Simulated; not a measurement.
# BiS: from the start to rest, part 2 of 2

Aim: in BiS, a known structure type filled with other elements, at an estimated volume, relax cell and atoms, then read levels, charges and fields where it ends.

DFT, r2SCAN, no spin polarisation, plane waves, PAW. Relaxing cell and atoms. The steps go on from the part before.

## Step 7: Summary of results

The summary covers parts 1 to 2.

```
                                      quantity                                                                      value
                                         moves                                                                         45
                                 energy gained                                                            3002.4 meV/atom
                                  largest move                                                                 2.48 Å (S)
          space group (0.01 Å), before / after                                                            P2_1/c / P2_1/c
                                          cell  a = 5.329 Å, b = 5.504 Å, c = 8.247 Å, α = 90.00°, β = 89.46°, γ = 90.00°
                                        volume                                                     30.24 Å³/atom (+0.1 %)
                           pressure at the end                                                                  -0.02 GPa
formation energy (elements from separate runs)                                                              -0.25 eV/atom
                                    gap (mesh)                                                            0.45 eV, direct
                                 Bader charges                                                        S -0.92, Bi +0.92 e
```

What this shows: The volume grew by 0.1 %, and the largest move of an atom is 2.48 Å apart from the change of the cell; the energy fell by 3002.4 meV per atom. The shape changed more than that tells: the edges moved by +6, +1, -9 %. With 4 symmetry operations imposed, the end may be a saddle point towards distortions that break them. It is gapped: 0.45 eV, direct at the points sampled; within 0.7 eV of the edges the states project mainly on Bi p (49 %) and S p (42 %) below and Bi p (77 %) above. Spin-orbit coupling is left out, and with elements this heavy it can move the gap by tenths of an eV. Set against separate runs on the elements (alpha-S8 (Fddd), Bi A7 rhombohedral), it forms at -0.25 eV per atom, so it is bound against them, though other compounds may compete. By Bader's partition Bi gives up most (+0.92 e) and S takes most (-0.92 e).

Cost: the run behind this (8 atoms in its input) needed 22 min (wall time) on 2 threads of Arm Neoverse V2, with a peak memory of 1.2 GiB. The command was `dft run input.yaml --threads 2 --pin off --max-ram 3584MiB --backend cpu --events-out ev --progress --plain --runs-dir out`. The host was shared, and the program was a development build.
